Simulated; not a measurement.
# Mo2Ru: a trial structure relaxed, part 2 of 2

Where does Mo2Ru go from the start given, SrC2 type (C2/c, No. 15)?

DFT PBE, scalar-relativistic, plane waves, PAW. Earlier steps stand in the parts before.

### 4 Full relaxation

input.yaml

```yaml
crystal:
  lattice:
    - [3.783807212, -2.2607641301, 0.0]
    - [3.783807212, 2.2607641301, 0.0]
    - [-0.0521641443, 0.0, 5.3819852326]
  atoms:
    - { symbol: Mo, position: [0.3274703719, 0.33364038, 0.0720790254] }
    - { symbol: Mo, position: [0.66635962, 0.6725296281, 0.4279209746] }
    - { symbol: Mo, position: [0.6725296281, 0.66635962, 0.9279209746] }
    - { symbol: Mo, position: [0.33364038, 0.3274703719, 0.5720790254] }
    - { symbol: Ru, position: [0.0475100079, 0.9524899921, 0.25] }
    - { symbol: Ru, position: [0.9524899921, 0.0475100079, 0.75] }
basis:
  ecutwfc: 420
kpoints:
  mp_grid: { grid: [10, 10, 8] }
hamiltonian:
  xc: pbe
scf:
  occupations: { method: gaussian, width: 0.1 }
output:
  forces: true
  stress: true
  eigenvalues: true
relax:
  adjacent_minimum: "off"
  f_tol: 0.01
  max_steps: 80
  cell: { stress_tol: 0.05 }
```

The program printed:

```text
Warning: RAYON_NUM_THREADS=1 ignored (pool sized by the plan → 1); use --threads N
Engine: dft, x86_64-unknown-linux-gnu
Pseudopotentials: kind: paw
Pseudopotential: Mo, paw, valence charge 14, recommended cutoff 420 eV (normal), Mo.paw
Pseudopotential: Ru, paw, valence charge 16, recommended cutoff 420 eV (normal), Ru.paw
Functional definition: PBE
  parameter kappa = 0.804
  parameter beta = 0.06672455060314922
  exchange = pbe_x(kappa = kappa, mu = beta*pi^2/3)
  correlation = pbe_c(beta = beta)
Crystal: 6 atoms, lattice volume = 92.078 Å³
Basis set: ecut = 420 eV, 1813 PW (Γ), exchange–correlation on 60×60×72 points (8 copies of the dense FFT grid, shifted against one another)
Bands: 53, of which v1, the nominal top of the filled ones, is band 44 counted from 1 (43 counted from 0)
Symmetry: 4 space group operations
Space group: C2/c (ITA 15), of the structure as read, at distance tolerance 4.5e-5 Å
k-points: 227 of 800
Non-local potential: Mo, projectors of the file, l = 0: 3, l = 1: 2, l = 2: 2, l = 3: 1
Non-local potential: Ru, projectors of the file, l = 0: 3, l = 1: 2, l = 2: 2, l = 3: 1
PAW form: soft (Blöchl's): semilocal exchange-correlation on the pseudo side does not see the compensation charge
PAW one-centre angular grid: Mo, 590 points (default); XC on 64 Gauss nodes
PAW one-centre angular grid: Ru, 590 points (default); XC on 64 Gauss nodes
Initial density: superposition of atomic densities (neutral atoms: chi_scale 0, normalization atom), corrected by the library's trained network
Initial wavefunctions: pseudopotential atomic-orbital guess
Functional: x = pbe(κ = 0.804, μ = 0.2195149727645171), c = pbe(β = 0.06672455060314922)
SCF iter   1: F=—  HF=-31580.418216 eV  |F-HF|=—  |Δ(HF+E_count)|=         —  Δρ=8.03e-3  dr2=3.83e-2  ethr=1.77e-3  ⟨swp⟩=4.9  Hψ=37271  notcnv=0
preconditioner: auto → Kerker (q_TF=auto, 2.708 Å⁻¹)  [metal: Δε(μ)=0.002 eV  Ē_g=4.264 eV  σ=0.100 eV  W_gap=0.01  n_scr=22 (ndim 8)  ℏωp=24.5 eV  f_vac=0.000  D(μ)=5.56/eV (n_scr^D=56)]
SCF iter   2: F=—  HF=-31580.416410 eV  |F-HF|=—  |Δ(HF+E_count)|=   1.81e-3  Δρ=4.16e-3  dr2=9.77e-3  ethr=4.35e-5  ⟨swp⟩=1.9  Hψ=15582  notcnv=0  defer=1
SCF iter   3: F=—  HF=-31580.415367 eV  |F-HF|=—  |Δ(HF+E_count)|=   1.04e-3  Δρ=5.42e-4  dr2=1.33e-4  ethr=1.11e-5  ⟨swp⟩=2.3  Hψ=16738  notcnv=0  defer=1
SCF iter   4: F=—  HF=-31580.415376 eV  |F-HF|=—  |Δ(HF+E_count)|=   8.83e-6  Δρ=8.16e-5  dr2=3.50e-6  ethr=1.51e-7  ⟨swp⟩=2.4  Hψ=20770  notcnv=0  defer=1
SCF iter   5: F=—  HF=-31580.415305 eV  |F-HF|=—  |Δ(HF+E_count)|=   7.11e-5  Δρ=2.71e-5  dr2=5.26e-7  ethr=3.98e-9  ⟨swp⟩=2.1  Hψ=16713  notcnv=0  defer=1
SCF iter   6: F=-31580.415305 eV  HF=-31580.415305 eV  |F-HF|=9.78e-9  |Δ(HF+E_count)|=   2.02e-8  Δρ=5.65e-6  dr2=2.56e-8  ethr=1.14e-10  ⟨swp⟩=7.7  Hψ=48090  notcnv=0
SCF 1 converged in 6 iterations: F = -31580.415305 eV  dr2 = 2.56e-8
relax step   1: F+E_penalty+E_count = -31580.41530463 eV  Δ(F+E_penalty+E_count) = +0.000e0 eV  max|allowed force component| = 6.612e-2 eV/Å  Δτ_max = 0.0000 Å  P = -0.033 GPa  Ω = 92.078 Å³  (6 SCF iters, dr2 threshold 1.00e-7 eV, accepted)
Crystal: 6 atoms, lattice volume = 92.171 Å³
Basis set: ecut = 420 eV, 1815 PW (Γ), exchange–correlation on 60×60×72 points (8 copies of the dense FFT grid, shifted against one another)
Initial density: handed on by an earlier stage of this run
Initial wavefunctions: those handed on with the density
iter 1 solved again at ethr=1.82e-6 eV; its pass at ethr=3.10e-3 eV (dr2=1.61e-3 eV) is discarded
SCF iter   1: F=—  HF=-31580.417132 eV  |F-HF|=—  |Δ(HF+E_count)|=         —  Δρ=1.79e-3  dr2=1.57e-3  ethr=1.82e-6  ⟨swp⟩=2.0  Hψ=60932  notcnv=0
preconditioner: auto → Kerker (q_TF=auto, 2.707 Å⁻¹)  [metal: Δε(μ)=0.001 eV  Ē_g=4.264 eV  σ=0.100 eV  W_gap=0.00  n_scr=22 (ndim 8)  ℏωp=24.5 eV  f_vac=0.000  D(μ)=5.45/eV (n_scr^D=56)]
SCF iter   2: F=—  HF=-31580.417011 eV  |F-HF|=—  |Δ(HF+E_count)|=   1.20e-4  Δρ=1.03e-3  dr2=5.28e-4  ethr=1.78e-6  ⟨swp⟩=1.0  Hψ=12031  notcnv=0
SCF iter   3: F=—  HF=-31580.416890 eV  |F-HF|=—  |Δ(HF+E_count)|=   1.21e-4  Δρ=1.10e-4  dr2=6.72e-6  ethr=6.00e-7  ⟨swp⟩=2.6  Hψ=18963  notcnv=0
iter 4 did not close the SCF: its close was put off for the readings that it lacked (scf_convergence_deferred on its scf_iter line)
SCF iter   4: F=-31580.416890 eV  HF=-31580.416890 eV  |F-HF|=7.60e-9  |Δ(HF+E_count)|=   3.58e-7  Δρ=1.91e-5  dr2=1.86e-7  ethr=7.64e-9  ⟨swp⟩=2.4  Hψ=21615  notcnv=0
iter 5 did not close the SCF: its close was put off for the readings that it lacked (scf_convergence_deferred on its scf_iter line)
SCF iter   5: F=-31580.416890 eV  HF=-31580.416890 eV  |F-HF|=7.93e-10  |Δ(HF+E_count)|=   2.22e-8  Δρ=3.45e-6  dr2=7.06e-9  ethr=2.11e-10  ⟨swp⟩=2.6  Hψ=17112  notcnv=0
SCF iter   6: F=-31580.416890 eV  HF=-31580.416890 eV  |F-HF|=5.09e-11  |Δ(HF+E_count)|=  1.27e-10  Δρ=7.83e-7  dr2=3.46e-10  ethr=8.03e-12  ⟨swp⟩=1.2  Hψ=34849  notcnv=0
SCF 2 converged in 6 iterations: F = -31580.416890 eV  dr2 = 3.46e-10
relax step   2: F+E_penalty+E_count = -31580.41689029 eV  Δ(F+E_penalty+E_count) = -1.586e-3 eV  max|allowed force component| = 3.799e-2 eV/Å  Δτ_max = 0.0082 Å  P = -0.163 GPa  Ω = 92.171 Å³  energy of the carried Pulay correction = -3.141e-5 eV  (6 SCF iters, dr2 threshold 6.00e-7 eV, accepted)
Crystal: 6 atoms, lattice volume = 92.081 Å³
iter 1 solved again at ethr=3.19e-7 eV; its pass at ethr=3.10e-3 eV (dr2=2.81e-4 eV) is discarded
SCF iter   1: F=—  HF=-31580.417653 eV  |F-HF|=—  |Δ(HF+E_count)|=         —  Δρ=7.35e-4  dr2=2.69e-4  ethr=3.19e-7  ⟨swp⟩=2.7  Hψ=50623  notcnv=0
preconditioner: auto → Kerker (q_TF=auto, 2.708 Å⁻¹)  [metal: Δε(μ)=0.003 eV  Ē_g=4.269 eV  σ=0.100 eV  W_gap=0.02  n_scr=22 (ndim 8)  ℏωp=24.5 eV  f_vac=0.000  D(μ)=5.43/eV (n_scr^D=56)]
SCF iter   2: F=—  HF=-31580.417554 eV  |F-HF|=—  |Δ(HF+E_count)|=   9.87e-5  Δρ=4.36e-4  dr2=9.54e-5  ethr=3.06e-7  ⟨swp⟩=1.0  Hψ=12031  notcnv=0
SCF iter   3: F=—  HF=-31580.417537 eV  |F-HF|=—  |Δ(HF+E_count)|=   1.74e-5  Δρ=4.27e-5  dr2=1.28e-6  ethr=1.08e-7  ⟨swp⟩=2.3  Hψ=18777  notcnv=0
iter 4 did not close the SCF: its close was put off for the readings that it lacked (scf_convergence_deferred on its scf_iter line)
SCF iter   4: F=-31580.417537 eV  HF=-31580.417537 eV  |F-HF|=8.96e-9  |Δ(HF+E_count)|=   1.96e-9  Δρ=1.17e-5  dr2=4.69e-8  ethr=1.45e-9  ⟨swp⟩=2.0  Hψ=18983  notcnv=0
iter 5 did not close the SCF: its close was put off for the readings that it lacked (scf_convergence_deferred on its scf_iter line)
SCF iter   5: F=-31580.417537 eV  HF=-31580.417537 eV  |F-HF|=6.91e-11  |Δ(HF+E_count)|=   1.51e-8  Δρ=1.70e-6  dr2=1.66e-9  ethr=5.33e-11  ⟨swp⟩=2.7  Hψ=21069  notcnv=0
SCF iter   6: F=-31580.417537 eV  HF=-31580.417537 eV  |F-HF|=0.00e0  |Δ(HF+E_count)|=  8.00e-11  Δρ=3.33e-7  dr2=6.62e-11  ethr=1.89e-12  ⟨swp⟩=1.0  Hψ=34816  notcnv=0
the search or the solves at the SCF's close seem to have found levels that the self-consistency loop had missed (the run counts 1). By its estimate they hold under 1e-12 electrons; where the run keeps them, the occupations were computed again with them
SCF 3 converged in 6 iterations: F = -31580.417537 eV  dr2 = 6.62e-11
relax step   3: F+E_penalty+E_count = -31580.41753683 eV  Δ(F+E_penalty+E_count) = -6.465e-4 eV  max|allowed force component| = 1.358e-2 eV/Å  Δτ_max = 0.0039 Å  P = +0.068 GPa  Ω = 92.081 Å³  energy of the carried Pulay correction = -9.265e-7 eV  (6 SCF iters, dr2 threshold 5.27e-7 eV, accepted)
[... 12 lines left out ...]
relax step   4: F+E_penalty+E_count = -31580.41754030 eV  Δ(F+E_penalty+E_count) = -3.469e-6 eV  max|allowed force component| = 4.056e-3 eV/Å  Δτ_max = 0.0011 Å  P = -0.096 GPa  Ω = 92.148 Å³  energy of the carried Pulay correction = -2.388e-5 eV  (6 SCF iters, dr2 threshold 3.94e-8 eV, accepted)
[... 12 lines left out ...]
relax step   5: F+E_penalty+E_count = -31580.41753483 eV  Δ(F+E_penalty+E_count) = +5.461e-6 eV  max|allowed force component| = 1.796e-2 eV/Å  Δτ_max = 0.0021 Å  P = +0.047 GPa  Ω = 92.115 Å³  energy of the carried Pulay correction = -1.257e-5 eV  (6 SCF iters, dr2 threshold 5.28e-8 eV, rejected (line search))
[... 10 lines left out ...]
relax step   6: F+E_penalty+E_count = -31580.41756587 eV  Δ(F+E_penalty+E_count) = -2.558e-5 eV  max|allowed force component| = 6.506e-4 eV/Å  Δτ_max = 0.0002 Å  P = -0.010 GPa  Ω = 92.121 Å³  energy of the carried Pulay correction = -1.440e-5 eV  (6 SCF iters, accepted)
Initial wavefunctions: pseudopotential atomic-orbital guess (no wavefunctions were taken with the density)
iter 1 solved again at ethr=1.40e-7 eV; its pass at ethr=3.10e-3 eV (dr2=1.23e-4 eV) is discarded
SCF iter   1: F=—  HF=-31580.417638 eV  |F-HF|=—  |Δ(HF+E_count)|=         —  Δρ=2.36e-5  dr2=2.58e-8  ethr=1.40e-7  ⟨swp⟩=3.0  Hψ=70938  notcnv=0
eigensolver tolerance schedule: the retry pair's looser diagonalisation over-reported the residual by 4775.95 of it (diagonalisation noise at 0.27 of the residual, at the tolerance the schedule requests for it); recorded, not acted on — ethr = c·dr2/N_el stays at c = 1.0e-1
preconditioner: auto → Kerker (q_TF=auto, 2.708 Å⁻¹)  [metal: Δε(μ)=0.003 eV  Ē_g=4.267 eV  σ=0.100 eV  W_gap=0.02  n_scr=22 (ndim 8)  ℏωp=24.5 eV  f_vac=0.000  D(μ)=5.41/eV (n_scr^D=56)]
SCF iter   2: F=—  HF=-31580.417573 eV  |F-HF|=—  |Δ(HF+E_count)|=   6.49e-5  Δρ=1.19e-5  dr2=5.69e-9  ethr=2.93e-11  ⟨swp⟩=2.9  Hψ=22835  notcnv=0
SCF iter   3: F=—  HF=-31580.417574 eV  |F-HF|=—  |Δ(HF+E_count)|=   1.93e-7  Δρ=1.26e-6  dr2=1.19e-10  ethr=6.46e-12  ⟨swp⟩=2.8  Hψ=21862  notcnv=0
iter 4 did not close the SCF: its close was put off for the readings that it lacked (scf_convergence_deferred on its scf_iter line)
SCF iter   4: F=-31580.417574 eV  HF=-31580.417574 eV  |F-HF|=1.09e-11  |Δ(HF+E_count)|=   1.88e-9  Δρ=1.90e-7  dr2=8.40e-12  ethr=1.00e-12  ⟨swp⟩=1.0  Hψ=12031  notcnv=0
iter 5 did not close the SCF: its close was put off for the readings that it lacked (scf_convergence_deferred on its scf_iter line)
SCF iter   5: F=-31580.417574 eV  HF=-31580.417574 eV  |F-HF|=7.28e-12  |Δ(HF+E_count)|=  3.64e-12  Δρ=2.25e-8  dr2=1.57e-13  ethr=1.00e-12  ⟨swp⟩=1.0  Hψ=12031  notcnv=0
iter 6 did not close the SCF: its close was put off for the readings that it lacked (scf_convergence_deferred on its scf_iter line)
SCF iter   6: F=-31580.417574 eV  HF=-31580.417574 eV  |F-HF|=0.00e0  |Δ(HF+E_count)|=  1.09e-11  Δρ=3.32e-9  dr2=8.21e-15  ethr=1.00e-12  ⟨swp⟩=1.0  Hψ=12031  notcnv=0
iter 7 did not close the SCF: its close was put off for the readings that it lacked (scf_convergence_deferred on its scf_iter line)
SCF iter   7: F=-31580.417574 eV  HF=-31580.417574 eV  |F-HF|=0.00e0  |Δ(HF+E_count)|=  3.64e-12  Δρ=8.67e-10  dr2=6.38e-16  ethr=1.00e-12  ⟨swp⟩=1.0  Hψ=12031  notcnv=0
SCF iter   8: F=-31580.417574 eV  HF=-31580.417574 eV  |F-HF|=7.28e-12  |Δ(HF+E_count)|=    0.00e0  Δρ=2.53e-10  dr2=5.46e-17  ethr=1.00e-12  ⟨swp⟩=2.0  Hψ=25640  notcnv=0
SCF 7 converged in 8 iterations: F = -31580.417574 eV  dr2 = 5.46e-17
relax step   7: F+E_penalty+E_count = -31580.41757366 eV  Δ(F+E_penalty+E_count) = -7.782e-6 eV  max|allowed force component| = 6.508e-4 eV/Å  Δτ_max = 0.0000 Å  P = -0.010 GPa  Ω = 92.121 Å³  stress off target by 2.61e-2 GPa  SCF on the basis re-selected at this cell (its energy is not comparable with the rows above)  (8 SCF iters)
basis re-selected at this cell: Δ(F+E_penalty+E_count) = -7.782e-6 eV, ΔP = +0.000 GPa vs the last step (what re-selecting the basis moved, of the pressure what is left beyond the Pulay correction that the steps carried, after the strain that the cell walked since its last selection, with what the two solves' SCF thresholds leave and, on support functions, any second-order correction that the steps lacked; it is no measure of the basis error at this ecutwfc). This SCF's stress stands 2.61e-2 GPa from its target on what of the cell is left free (relax.cell.stress_tol is 5.00e-2 GPa) and its largest allowed force component is 6.51e-4 eV/Å (relax.f_tol is 1.00e-2 eV/Å): within both
SCF converged after 8 iterations
Free energy (F): -31580.417574 eV
Harris-Foulkes:  -31580.417574 eV  (|F-HF|=7.28e-12)
Internal energy: -31580.390536 eV  (E = F + TS)
E sigma→0 (E₀):  -31580.404055 eV
Entropy (-TS):   -0.027038 eV (-4.506 meV/atom)
Fermi energy:    21.163288 eV
--- Per-component energies (eV) ---
  E_band       = -393.178991
  E_kinetic    = 2790.841992
  E_local      = -5957.627579  (includes V_loc(G=0)·N_el)
  E_nonlocal   = 1258.216749
  E_hartree    = 1964.190003
  E_xc         = -1114.254787
  E_vxc        = -1393.394210  (∫ρ·V_xc dr)
  E_paw        = -19726.837966  (= ΣΔE_a)
  E_vpaw       = -1019.595760  (= ΣTr[D̂ρ^β])
  E_aug_tail   = -0.000188  (compensation charges beyond the density's cutoff)
  E_ewald      = -10794.918760
  E_smearing   = -0.027038  (= −TS)
  E_closure    = -0.000000  (closes the sum)
  Σ components = -31580.417574   (vs F -31580.417574, Δ=0.00e0)
--- Forces (eV/Å), atoms counted from 1 ---
  atom   1  Mo    -0.00010853     0.00051431     0.00025560
  atom   2  Mo     0.00010853     0.00051431    -0.00025560
  atom   3  Mo     0.00010853    -0.00051431    -0.00025560
  atom   4  Mo    -0.00010853    -0.00051431     0.00025560
  atom   5  Ru     0.00000000    -0.00065077     0.00000000
  atom   6  Ru     0.00000000     0.00065077     0.00000000
  max |Σ_I F_I| component: 0.00e0 eV/Å
--- Stress (GPa, compression-positive) ---
       -0.001340       0.000000       0.000087
        0.000000      -0.001942       0.000000
        0.000087       0.000000      -0.026071
  P = ⅓ Tr σ = -0.0098 GPa (-0.098 kbar)
--- Band table (eV; the first three rows and the last of 227) ---
  k-point 0: bands = ["-51.7584", "-51.7091", "-40.0366", "-39.8795", "-39.8098", "-39.6985", "-21.9095", "-21.7972", "-21.7956", "-21.7546", "-21.7374", "-21.4457", "-14.5796", "-14.4439", "-14.4052", "-14.3702", "-14.1948", "-14.1542", "-13.7055", "-13.6990", "-13.5720", "-13.5704", "-13.4592", "-13.3927", "13.8293", "15.5970", "15.6139", "16.7909", "17.3892", "17.3988", "17.5107", "17.9936", "18.0979", "18.1861", "18.2105", "18.2766", "18.3293", "18.6069", "18.8664", "19.2876", "19.3405", "19.3770", "21.0888", "21.2284", "21.6851", "21.8296", "22.9871", "23.0954", "23.1546", "23.2360", "23.2578", "23.3177", "23.8166"]
  k-point 1: bands = ["-51.7565", "-51.7110", "-40.0308", "-39.8857", "-39.8055", "-39.7026", "-21.8952", "-21.7934", "-21.7929", "-21.7572", "-21.7395", "-21.4627", "-14.5399", "-14.4149", "-14.3887", "-14.3626", "-14.2037", "-14.1632", "-13.7051", "-13.6984", "-13.5727", "-13.5713", "-13.5034", "-13.4329", "13.9446", "15.6742", "15.6822", "16.8700", "17.4320", "17.4480", "17.5057", "17.7022", "18.0916", "18.1061", "18.1818", "18.3648", "18.3726", "18.6662", "18.7681", "19.3087", "19.3490", "19.4976", "21.1292", "21.2874", "21.6810", "21.8090", "22.9175", "23.0443", "23.0986", "23.2148", "23.2615", "23.3530", "23.5908"]
  k-point 2: bands = ["-51.7512", "-51.7163", "-40.0142", "-39.9032", "-39.7933", "-39.7145", "-21.8577", "-21.7874", "-21.7771", "-21.7646", "-21.7451", "-21.5108", "-14.4262", "-14.3820", "-14.3408", "-14.2906", "-14.2287", "-14.1884", "-13.7065", "-13.6969", "-13.6363", "-13.5797", "-13.5695", "-13.5347", "14.2771", "15.8826", "15.9001", "16.8416", "17.0941", "17.5319", "17.5978", "17.6787", "17.7434", "18.2046", "18.2687", "18.3600", "18.5806", "18.5931", "18.7619", "19.2637", "19.3167", "19.8800", "21.1881", "21.3924", "21.6918", "21.7582", "22.6610", "22.8269", "23.0310", "23.0980", "23.2190", "23.3497", "23.4021"]
  k-point 226: bands = ["-51.7335", "-51.7335", "-39.8947", "-39.8947", "-39.8209", "-39.8209", "-21.7951", "-21.7951", "-21.7616", "-21.7616", "-21.6676", "-21.6676", "-14.3581", "-14.3581", "-14.2494", "-14.2494", "-14.0698", "-14.0698", "-13.8971", "-13.8971", "-13.6801", "-13.6801", "-13.5413", "-13.5413", "16.5775", "16.5775", "16.7928", "16.7928", "17.2508", "17.2508", "17.5572", "17.5572", "17.8285", "17.8285", "18.3420", "18.3420", "18.8909", "18.8909", "19.1632", "19.1632", "19.8768", "19.8768", "20.4850", "20.4850", "21.4631", "21.4631", "21.7331", "21.7331", "22.2943", "22.2943", "22.7339", "22.7339", "23.5335"]
--- Relaxed structure (6 steps of the walk, 5 accepted, 1 SCFs on fresh bases) ---
  F+E_penalty+E_count = -31580.41757366 eV   max|allowed force component| = 6.508e-4 eV/Å   (the final SCF, on the basis selected at the relaxed cell)
  cell:  # Å, volume = 92.1205 Å³
    - [3.798052600237982, -2.2587388542043074, 0.002676006982596015]
    - [3.798052600237982, 2.2587388542043074, 0.0026760069825960122]
    - [-0.04855425330669254, -2.874208557576201e-18, 5.369040948011114]
  atoms:
    - { symbol: Mo, position: [0.3264918315138238, 0.3348637314649561, 0.0718013195362452] }
    - { symbol: Mo, position: [0.6651362685350442, 0.6735081684861763, 0.4281986804637548] }
    - { symbol: Mo, position: [0.6735081684861763, 0.6651362685350442, 0.9281986804637549] }
    - { symbol: Mo, position: [0.33486373146495607, 0.32649183151382377, 0.5718013195362451] }
    - { symbol: Ru, position: [0.048431548861654204, 0.9515684511383459, 0.24999999999999997] }
    - { symbol: Ru, position: [0.9515684511383461, 0.04843154886165425, 0.7499999999999998] }
```

Wall time 5 min (1 thread of an x86-64 CPU, shared host); peak memory 0.99 GiB.

Relaxation path:

```csv
step,E - E(step 1) (eV/cell),largest force component (eV/Å),pressure (GPa),volume (Å³)
1,0.0000,0.0661,-0.03,92.08
2,-0.0016,0.0380,-0.16,92.17
3,-0.0022,0.0136,0.07,92.08
4,-0.0022,0.0041,-0.10,92.15
5,-0.0022,0.0180,0.05,92.12
6,-0.0023,0.0007,-0.01,92.12
7,-0.0023,0.0007,-0.01,92.12
```

Step 1 is the start. Step 7 repeats the geometry before it on a plane-wave basis chosen anew for that cell, so its energy need not be comparable with the rows above.

Lengths and angles in the start's conventional setting:

|  | before | after | change |
| --- | --- | --- | --- |
| a (Å) | 7.568 | 7.596 | +0.4 % |
| b (Å) | 4.522 | 4.517 | -0.1 % |
| c (Å) | 5.382 | 5.369 | -0.2 % |
| β (°) | 90.56 | 90.48 | -0.1 % |
| volume (Å³/atom) | 15.35 | 15.35 | 0.0 % |
| shortest distance (Å) | 2.582 | 2.576 | -0.2 % |
| space group (0.01 Å) | C2/c | C2/c | same |

The run keeps the 4 symmetry operations of the start, so it could not have lowered the symmetry.

### 5 Results

What follows sums up all 2 parts. Changes of volume or cell count from the first structure of part 1.

Formation energies count from the elements, computed with the same settings in runs not shown here.

```
                          quantity                                                                      value
               cell (conventional)  a = 7.596 Å, b = 4.517 Å, c = 5.369 Å, α = 90.00°, β = 90.48°, γ = 90.00°
                       space group                                                              C2/c (No. 15)
                            volume                                                              15.35 Å³/atom
                   gap on the mesh                                                               none (metal)
formation energy from the elements                                                             +0.178 eV/atom
```

The space group stayed C2/c, and from the first guess the volume went from 16.36 to 15.35 Å³/atom. The formation energy of +0.18 eV/atom is positive, so the elements lie lower than this structure; another structure of the compound can lie lower. Where forces pass 15 eV/Å atoms stand far too close, the PAW spheres overlap strongly and those numbers are rough.
